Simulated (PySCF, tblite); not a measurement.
# C5H4FN3: excited states, first hyperpolarisability

Wanted: excited states, first hyperpolarisability for C5H4FN3 (`F/C=C/c1ncncn1`).

Computed with tblite 0.8.0 and PySCF 2.14.0 and routines of our own; the level stands in each step. Atoms count from 0.

## 1. The system as given

13 atoms, charge 0, multiplicity 1; geometry from: force field or distance geometry start.

## 2. Optimising the geometry with GFN2-xTB

Job settings and geometry (Å):

```
{"job": {"kind": "relax", "xc": "GFN2-xTB", "basis": "xTB"}, "charge": 0, "multiplicity": 1}
F      3.743000    -0.496700    -0.377300
C      2.379700    -0.433400    -0.434100
C      1.651100     0.199500     0.466200
C      0.193600     0.164000     0.243200
N     -0.361800    -0.507400    -0.786200
C     -1.715900    -0.521900    -0.951100
N     -2.543200     0.104400    -0.101700
C     -1.980000     0.764300     0.946100
N     -0.632700     0.786500     1.119700
H      1.909500    -0.968300    -1.258000
H      2.097000     0.724200     1.288500
H     -2.074300    -1.075900    -1.807500
H     -2.670300     1.261100     1.634300
```

Run with:

```sh
$ OMP_NUM_THREADS=1 python excited_run.py task.json out
```

The driver reads the jobs from task.json and runs them one after another.

Output:

```text
step      E/eV     max force
  0    -712.77348    3.027
  1    -713.01773    1.340
  2    -713.09582    0.932
  3    -713.16753    0.696
  4    -713.18472    0.409
  5    -713.19814    0.330
  6    -713.20638    0.274
  7    -713.21223    0.194
  8    -713.21504    0.127
  9    -713.21637    0.099
 10    -713.21738    0.111
 11    -713.21857    0.111
 12    -713.21981    0.104
 13    -713.22087    0.124
 14    -713.22186    0.127
 15    -713.22313    0.116
 16    -713.22471    0.113
 17    -713.22616    0.082
 18    -713.22714    0.084
 19    -713.22787    0.083
 20    -713.22854    0.077
 21    -713.22913    0.062
 22    -713.22954    0.044
 23    -713.22980    0.044
 24    -713.23003    0.056
 25    -713.23025    0.048
 26    -713.23042    0.032
 27    -713.23051    0.030
 28    -713.23057    0.030
 29    -713.23063    0.023
 30    -713.23067    0.011
 31    -713.23068    0.006
```

Relaxation path:

```
step  energy from step 0 (eV)  largest force (eV/Å)
   0                   0.0000                3.0267
   1                  -0.2443                1.3404
   2                  -0.3223                0.9325
   3                  -0.3941                0.6961
   4                  -0.4112                0.4089
   5                  -0.4247                0.3295
   6                  -0.4329                0.2744
   7                  -0.4388                0.1940
   8                  -0.4416                0.1269
   9                  -0.4429                0.0987
  10                  -0.4439                0.1110
  11                  -0.4451                0.1106
  12                  -0.4463                0.1045
  13                  -0.4474                0.1242
  14                  -0.4484                0.1267
  15                  -0.4497                0.1157
  16                  -0.4512                0.1133
  17                  -0.4527                0.0819
  18                  -0.4537                0.0838
  19                  -0.4544                0.0825
  20                  -0.4551                0.0771
  21                  -0.4557                0.0623
  22                  -0.4561                0.0445
  23                  -0.4563                0.0444
  24                  -0.4566                0.0558
  25                  -0.4568                0.0477
  26                  -0.4569                0.0316
  27                  -0.4570                0.0300
  28                  -0.4571                0.0298
  29                  -0.4572                0.0230
  30                  -0.4572                0.0110
  31                  -0.4572                0.0057
```

Distances of close pairs at the start and the end, largest changes first:

```
 bond  before (Å)  after (Å)  change (Å)
N4–C5       1.364      1.317      -0.047
C7–N8       1.359      1.318      -0.041
N6–C7       1.360      1.323      -0.037
F0–C1       1.366      1.330      -0.036
C2–C3       1.475      1.449      -0.025
C3–N8       1.356      1.334      -0.022
C5–N6       1.341      1.324      -0.017
C3–N4       1.349      1.337      -0.012
```

The end geometry stands in the next job.

## 3. Vibrational analysis with GFN2-xTB

Job settings and geometry (Å):

```
{"job": {"kind": "ir", "xc": "GFN2-xTB", "basis": "xTB"}, "charge": 0, "multiplicity": 1}
F      3.708825    -0.423321    -0.275456
C      2.389359    -0.446736    -0.437397
C      1.566992     0.169203     0.404463
C      0.129460     0.139923     0.221012
N     -0.381839    -0.522589    -0.821273
C     -1.695079    -0.499740    -0.913686
N     -2.517006     0.113328    -0.075968
C     -1.914867     0.740787     0.921148
N     -0.612928     0.789145     1.119461
H      2.077568    -1.007805    -1.306867
H      1.929670     0.717155     1.260020
H     -2.140825    -1.027899    -1.747806
H     -2.543719     1.259034     1.634621
```

Output:

```text
mode    cm-1     km/mol
  1      76.3      0.01
  2     129.5      0.54
  3     138.9      2.55
  4     236.9      3.63
  5     285.0      0.05
  6     366.3      5.79
  7     402.2      5.87
  8     503.1      6.51
  9     639.7     31.44
 10     664.6     21.35
 11     745.6      3.89
 12     794.9     43.48
 13     875.8      0.87
 14     898.1      9.81
 15     940.5      0.08
 16     980.5     38.07
 17    1055.1      6.73
 18    1115.4    202.12
 19    1149.7     33.42
 20    1154.2     16.38
 21    1195.6      7.23
 22    1230.7      1.46
 23    1235.3      4.22
 24    1300.4      9.25
 25    1353.2      6.02
 26    1405.5     68.46
 27    1522.0    193.42
 28    1557.6    486.88
 29    1677.1    250.90
 30    3049.6     21.31
 31    3051.9     15.80
 32    3084.9     10.28
 33    3116.0      3.50
```

Which atoms move in the most intense modes:

```
cm⁻¹  km/mol                                 atoms
 795    43.5             C3 32 %, H9 11 %, C2 11 %
 980    38.1                     H10 53 %, H9 38 %
1115   202.1                      C1 31 %, F0 28 %
1150    33.4  C7 16 %, H10 14 %, H11 13 %, H9 12 %
1406    68.5             C3 48 %, N8 11 %, N4 10 %
1522   193.4             C3 34 %, N6 20 %, C7 16 %
1558   486.9    C5 33 %, C7 25 %, N8 13 %, N4 13 %
1677   250.9                      C2 47 %, C1 45 %
```

## 4. Excited states: TDA B3LYP/def2-SVP

Settings changed since step 3:

```diff
@@ -1,2 +1,2 @@
-{"job": {"kind": "ir", "xc": "GFN2-xTB", "basis": "xTB"}, "charge": 0, "multiplicity": 1}
+{"job": {"kind": "states", "xc": "B3LYP", "basis": "def2-SVP", "tda": true, "soc": true, "nstates": 5, "ntriplets": 6, "nquad": 4}, "charge": 0, "multiplicity": 1}
 F      3.708825    -0.423321    -0.275456
```

Method: TDA B3LYP/def2-SVP excited states, vertical, gas phase, spin-orbit mean-field couplings.

Output:

```text
coarse grid: 12184 points
cycle   1  E = -456.5037343877  dE =  1.701e+00  |g| = 6.718e-01  |ddm| = 4.337e+00
cycle   2  E = -456.3924015340  dE =  1.113e-01  |g| = 1.006e+00  |ddm| = 1.767e+00
cycle   3  E = -456.5934859137  dE = -2.011e-01  |g| = 8.574e-02  |ddm| = 1.037e+00
cycle   4  E = -456.5948614508  dE = -1.376e-03  |g| = 4.564e-02  |ddm| = 1.307e-01
cycle   5  E = -456.5953470176  dE = -4.856e-04  |g| = 1.660e-02  |ddm| = 5.796e-02
cycle   6  E = -456.5954053009  dE = -5.828e-05  |g| = 5.235e-03  |ddm| = 1.978e-02
cycle   7  E = -456.5954118593  dE = -6.558e-06  |g| = 1.023e-03  |ddm| = 5.984e-03
final grid: 122112 points
cycle   8  E = -456.6637493754  dE = -3.554e-05  |g| = 4.582e-03  |ddm| = 2.562e-02
cycle   9  E = -456.6637453475  dE =  4.028e-06  |g| = 6.607e-03  |ddm| = 9.864e-03
cycle  10  E = -456.6637541004  dE = -8.753e-06  |g| = 8.396e-04  |ddm| = 6.156e-03
cycle  11  E = -456.6637542412  dE = -1.408e-07  |g| = 3.122e-04  |ddm| = 1.075e-03
cycle  12  E = -456.6637542606  dE = -1.936e-08  |g| = 1.480e-04  |ddm| = 4.100e-04
cycle  13  E = -456.6637542656  dE = -5.077e-09  |g| = 1.657e-05  |ddm| = 1.421e-04
cycle  14  E = -456.6637542657  dE = -3.240e-11  |g| = 1.070e-05  |ddm| = 2.574e-05
converged SCF energy = -456.6637542657

Singlet excitations
state   eV       nm        f     d(h-e)  d(exc)  Lambda  PR(NTO)  |dmu|/D   mu/D   main configurations
  1   4.0984   302.5   0.00001   0.761   2.888   0.415   1.013    2.198    2.017   H-1->L 0.95
  2   4.2710   290.3   0.00576   1.560   3.194   0.466   1.004    3.852    3.888   H-2->L 0.95
  3   4.5844   270.4   0.00627   0.541   2.521   0.498   1.003    1.067    0.564   H-1->L+1 0.81, H-2->L+1 0.18
  4   4.6248   268.1   0.00251   0.362   2.501   0.439   1.015    0.664    1.120   H-2->L+1 0.81, H-1->L+1 0.18
  5   5.1378   241.3   0.02473   2.197   3.619   0.487   1.164                     H->L+1 0.78, H->L 0.14

Triplet excitations (Tamm-Dancoff)
state   eV     d(h-e)  d(exc)  Lambda  PR(NTO)   main configurations
  1   3.4059   0.418   2.841   0.770   1.052   H->L 0.93
  2   3.7727   1.067   2.945   0.472   1.292   H-2->L 0.83, H-1->L+1 0.12
  3   3.8344   0.904   2.872   0.416   1.106   H-1->L 0.92
  4   4.0667   0.434   2.535   0.506   1.330   H-1->L+1 0.83, H-2->L 0.12
  5   4.3790   0.381   2.470   0.424   1.119   H-2->L+1 0.92
  6   4.6597   1.811   3.375   0.443   1.059   H->L+1 0.92
S1 - T1 = 0.6926 eV

Spin-orbit couplings |<S|Hso|T>| (cm-1)
             T1       T2       T3       T4       T5       T6
S0        0.029    6.500   18.045   19.070   12.076    0.148
S1        8.145   16.623    2.621    5.143    0.216    0.990
S2        5.064    3.270   17.090    2.100    4.534    1.298
S3        0.949    3.421    1.171    8.927   15.168    5.275
S4        0.626    3.641    4.215   13.886    9.501    8.726
S5        0.098    4.521    4.031    6.552    3.399    0.044
T1 sublevels (cm-1): 0.000 0.001 0.012   radiative rates (1/s): 0.000177 0.0314 0.85
```

It took 22 s on 1 thread of Arm Neoverse V2, shared host; peak memory 0.72 GiB.

From this job:

| quantity | value |
| --- | --- |
| S1 less T1 | 0.69 eV |

Orbitals, density, ELF and potential are computed afterwards from the orbital file.

Frontier orbitals at B3LYP/def2-SVP, with the share of their density that lies nearest to each atom:

| orbital | energy (eV) | lies on |
| --- | --- | --- |
| HOMO | -7.48 | C1, C2 about 27 % each; F0 11 %; N6 11 % |
| LUMO | -2.13 | C1, C3 about 21 % each; N6 15 %; N4 10 % |

ELF in a plane through or near 13 of the atoms.

Values, 10 rows by 14 columns:
```
0.00 0.00 0.00 0.00 0.00 0.00 0.00 0.00 0.00 0.00 0.00 0.00 0.00 0.00
0.00 0.00 0.00 0.00 0.00 0.00 0.00 0.00 0.00 0.00 0.00 0.00 0.00 0.00
0.00 0.00 0.00 0.00 0.20 0.76 0.00 0.56 0.29 0.02 0.80 0.02 0.00 0.00
0.00 0.00 0.00 0.00 0.83 1.00 0.05 0.92 0.77 0.71 1.00 0.70 0.00 0.00
0.00 0.00 0.48 0.79 0.23 0.32 0.83 0.86 0.82 0.74 0.36 0.01 0.00 0.00
0.00 0.01 0.77 0.66 0.82 0.68 0.44 0.83 0.09 0.53 0.88 0.71 0.00 0.00
0.00 0.00 0.17 0.05 0.99 0.84 0.86 0.44 0.33 0.52 0.59 0.42 0.00 0.00
0.00 0.00 0.00 0.02 0.94 0.27 0.61 0.44 0.90 1.00 0.13 0.00 0.00 0.00
0.00 0.00 0.00 0.00 0.00 0.00 0.00 0.00 0.66 0.98 0.12 0.00 0.00 0.00
0.00 0.00 0.00 0.00 0.00 0.00 0.00 0.00 0.00 0.00 0.00 0.00 0.00 0.00
```
The map spans 12.7 Å across and 9.8 Å up, centred on the molecule. Atoms in the plane (x, y in Å): F0 (-3.7, 0.1), C1 (-2.5, -0.3), C2 (-1.5, 0.6), C3 (-0.1, 0.3), N4 (0.2, -1.0), C5 (1.5, -1.3), N6 (2.5, -0.3), C7 (2.1, 0.9), N8 (0.8, 1.3), H9 (-2.3, -1.3), H10 (-1.7, 1.7), H11 (1.8, -2.3), H12 (2.8, 1.7).

On the surface of density 0.002 e/bohr³ the electrostatic potential runs from -1.34 V near N6 to 1.07 V near H9.

## 5. First hyperpolarisability: quadratic response CAM-B3LYP/aug-cc-pVDZ

Settings changed since step 4:

```diff
@@ -1,2 +1,2 @@
-{"job": {"kind": "states", "xc": "B3LYP", "basis": "def2-SVP", "tda": true, "soc": true, "nstates": 5, "ntriplets": 6, "nquad": 4}, "charge": 0, "multiplicity": 1}
+{"job": {"kind": "beta", "xc": "CAM-B3LYP", "basis": "aug-cc-pVDZ", "wavelengths": [1064]}, "charge": 0, "multiplicity": 1}
 F      3.708825    -0.423321    -0.275456
```

Method: quadratic response CAM-B3LYP/aug-cc-pVDZ first hyperpolarisability, Taylor convention, gas phase.

Output:

```text
coarse grid: 12184 points
cycle   1  E = -456.7323296713  dE =  2.068e+00  |g| = 6.889e-01  |ddm| = 1.319e+01
cycle   2  E = -456.7191641948  dE =  1.317e-02  |g| = 8.036e-01  |ddm| = 2.803e+00
cycle   3  E = -456.8377182437  dE = -1.186e-01  |g| = 6.088e-02  |ddm| = 1.603e+00
cycle   4  E = -456.8382886642  dE = -5.704e-04  |g| = 3.914e-02  |ddm| = 1.947e-01
cycle   5  E = -456.8385803804  dE = -2.917e-04  |g| = 1.278e-02  |ddm| = 9.232e-02
cycle   6  E = -456.8386139234  dE = -3.354e-05  |g| = 3.692e-03  |ddm| = 2.986e-02
cycle   7  E = -456.8386178454  dE = -3.922e-06  |g| = 1.550e-03  |ddm| = 1.132e-02
final grid: 122112 points
cycle   8  E = -456.8651526529  dE = -2.167e-05  |g| = 4.219e-03  |ddm| = 1.546e-01
cycle   9  E = -456.8651517136  dE =  9.393e-07  |g| = 5.056e-03  |ddm| = 2.212e-02
cycle  10  E = -456.8651565440  dE = -4.830e-06  |g| = 5.618e-04  |ddm| = 8.878e-03
cycle  11  E = -456.8651566090  dE = -6.502e-08  |g| = 1.842e-04  |ddm| = 1.756e-03
cycle  12  E = -456.8651566158  dE = -6.726e-09  |g| = 1.101e-04  |ddm| = 4.991e-04
cycle  13  E = -456.8651566182  dE = -2.429e-09  |g| = 1.259e-05  |ddm| = 2.033e-04
cycle  14  E = -456.8651566182  dE = -4.786e-11  |g| = 7.273e-06  |ddm| = 5.685e-05
converged SCF energy = -456.8651566182

Lowest singlets (eV, f): 4.5008 0.0004  4.7255 0.0040  4.9001 0.0060

First hyperpolarisability (au)
process     nm      |vector|   parallel      HRS      DR
static         -      591.80     -97.41     249.78     4.7
shg       1064.0      752.38    -123.79     317.96   4.691
eope      1064.0      638.11    -104.99          -       -
```

It took 53 s on 1 thread of Arm Neoverse V2, shared host; peak memory 0.98 GiB.

## 6. Outcome

```
                                                                  quantity                             value
                                 strongest single infrared mode (GFN2-xTB)             1558 cm⁻¹, 487 km/mol
                                              zero-point energy (GFN2-xTB)                     54.2 kcal/mol
                                   S1 less T1 (step 4, TDA B3LYP/def2-SVP)                           0.69 eV
potential on the surface of density 0.002 e/bohr³, 1st and 99th percentile                -1.34 V and 1.07 V
               β vector (step 5, quadratic response CAM-B3LYP/aug-cc-pVDZ)  static 592, SHG 1064.0 nm 752 au
```

What this shows: All 33 modes are real, so the xTB geometry is a minimum. The strongest single mode, at 1558 cm⁻¹, is carried by C5, C7, N8, N4. Unscaled tight-binding wavenumbers are off by several per cent, some by more. Its intensities can rank the bands wrongly. In step 4, the number of triplets below S1 is 4, and the largest singlet-triplet spin-orbit coupling is S0–T4, 19.07 cm⁻¹. By nearest atom (B3LYP/def2-SVP), the HOMO sits on C1, C2 about 27 % each; F0 11 % and the LUMO on C1, C3 about 21 % each; N6 15 %. β grows from 592 au (static) to 752 au for doubling at 1064.0 nm: normal dispersion, which grows as twice the photon energy moves toward the bright states.
